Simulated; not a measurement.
# GeH2Cl2 (dichlorogermane) at revPBE/def2-SVPD

What is the vertical electron affinity of GeH2Cl2 (dichlorogermane) at revPBE/def2-SVPD? 

Program for the calculation: unnamed code.

38 further runs of the same task are left out: 2 that didn't finish, 36 set aside as unsound or not needed. Runs told in other sessions of the task aren't counted.

**1. The molecule**

The species is GeH2Cl2 (5 atoms), meant as a singlet with charge 0. SMILES: `[Cl][GeH2][Cl]`. Geometry: relaxed at PBE0-D4/def2-TZVP.

Bond lengths: Cl1–Ge2 2.140 Å, Ge2–Cl3 2.140 Å, Ge2–H4 1.528 Å, Ge2–H5 1.528 Å. Angles: Cl1–Ge2–Cl3 108.2°, Cl1–Ge2–H4 108.2°, Cl1–Ge2–H5 108.2°, Cl3–Ge2–H4 108.2°, Cl3–Ge2–H5 108.2°, H4–Ge2–H5 115.8°.

**2. The energy at revPBE/def2-SVPD**

The input, job.yaml:

```yaml
crystal:
  periodic: [false, false, false]
  atoms:
    - {symbol: Cl, position_ang: [-1.771500, -0.157700, 0.977200]}
    - {symbol: Ge, position_ang: [0.027400, 0.080300, -0.156400]}
    - {symbol: Cl, position_ang: [1.579400, -1.030200, 0.811000]}
    - {symbol: H, position_ang: [-0.198900, -0.525000, -1.541400]}
    - {symbol: H, position_ang: [0.413600, 1.558900, -0.131900]}
basis:
  gaussian: {orbitals: def2-SVPD}
total_charge: 0
hamiltonian: {xc: {name: revPBE}}
accuracy: high
output: {orbitals: {seedname: orbitals}}
```

Run with:

```console
dft run job.yaml --threads 1 --pin off --max-ram 3480MiB --events-out events.jsonl --progress --plain --runs-dir runs
```

The log of the run:

```text
Warning: RAYON_NUM_THREADS=1 ignored (pool sized by the plan → 1); use --threads N
Functional definition: revPBE
  name "revPBE"
  parameter kappa = 1.245
  parameter beta = 0.06672455060314922
  exchange = pbe_x(kappa = kappa, mu = beta*pi^2/3)
  correlation = pbe_c(beta = beta)
2033 factors; integrals over basis functions are off by at most 4.6e-9 eV
mean field evaluation 1: about -81573.5488 eV, gradient 2.6e1 eV
mean field evaluation 2: about -81572.7335 eV, gradient 3.6e1 eV
mean field evaluation 4: about -81574.6604 eV, gradient 1.2e0 eV
mean field evaluation 8: about -81574.6669 eV, gradient 1.1e-2 eV
mean field evaluation 16: about -81574.6669 eV, gradient 5.3e-7 eV
mean field -81574.66694408 eV, -2997.8137168996 hartree, gradient 2.9e-8 eV, S^2 0.000000; 0 other end points of the search recorded, 0 dependent functions left out
reference -81574.66694870 eV, -2997.8137170697 hartree; 34, 34 occupied and 74, 74 virtual orbitals, 2033 factors
Total energy: -81574.66694870 eV, -2997.8137170697 hartree
```

Run time: 7.8 s. Hardware: 1 thread of Arm Neoverse V1, shared host; peak memory 0.28 GiB.

**3. The doublet anion**

Edit job.yaml of step 2 so:

```diff
@@ -9,6 +9,12 @@
 basis:
-  gaussian: {orbitals: def2-SVPD}
-total_charge: 0
-hamiltonian: {xc: {name: revPBE}}
+  gaussian:
+    orbitals: def2-SVPD
 accuracy: high
-output: {orbitals: {seedname: orbitals}}
+output:
+  orbitals: {seedname: orbitals}
+total_charge: -1
+magnetization:
+  spin_polarized: true
+  initial_magnetization: 1
+hamiltonian:
+  xc: {name: revPBE}
```

Run with:

```console
dft run job.yaml --threads 1 --pin off --max-ram 3480MiB --events-out events.jsonl --progress --plain --runs-dir runs
```

The log of the run, cut to the lines that bear on the results:

```text
Warning: RAYON_NUM_THREADS=1 ignored (pool sized by the plan → 1); use --threads N
[... 6 set-up lines as earlier in the session ...]
2033 factors; integrals over basis functions are off by at most 4.6e-9 eV
mean field evaluation 1: about -81572.0859 eV, gradient 2.1e1 eV
mean field evaluation 2: about -81569.2658 eV, gradient 3.3e1 eV
mean field evaluation 4: about -81574.0961 eV, gradient 1.4e0 eV
mean field evaluation 8: about -81574.1093 eV, gradient 5.9e-2 eV
mean field evaluation 16: about -81574.1093 eV, gradient 3.8e-5 eV
mean field evaluation 32: about -81573.6000 eV, gradient 3.6e0 eV
mean field -81574.10928914 eV, -2997.7932234585 hartree, gradient 2.1e-8 eV, S^2 0.750803; 6 other end points of the search recorded, 0 dependent functions left out
reference -81574.10929303 eV, -2997.7932236018 hartree; 35, 34 occupied and 73, 74 virtual orbitals, 2033 factors
Total energy: -81574.10929303 eV, -2997.7932236018 hartree
```

It took 22 s on 1 thread of Arm Neoverse V1, shared host; peak memory 0.36 GiB.

**4. Summary of results**

At revPBE/def2-SVPD:

| quantity | value |
| --- | --- |
| singlet GeH2Cl2: total energy | -2997.81372 Eh |
| singlet GeH2Cl2: HOMO energy | -7.73 eV |
| singlet GeH2Cl2: LUMO energy | -1.84 eV |
| singlet GeH2Cl2: HOMO–LUMO gap | 5.89 eV |
| doublet anion: total energy | -2997.79322 Eh |
| doublet anion: HOMO energy (highest over α and β) | 2.70 eV |
| doublet anion: LUMO energy (lowest over α and β) | 3.23 eV |
| doublet anion: ⟨S²⟩ | 0.751 |
| vertical electron affinity (to the doublet anion) | -0.558 eV |

**Reading.** The anion lies 0.56 eV (53.8 kJ/mol) above the neutral: the electron isn't bound at this level, and such a value depends on the basis. The HOMO (doublet anion) lies at positive energy, 2.70 eV, from the functional's self-interaction, a short basis or an electron that isn't bound; only total energies against the neutral tell.
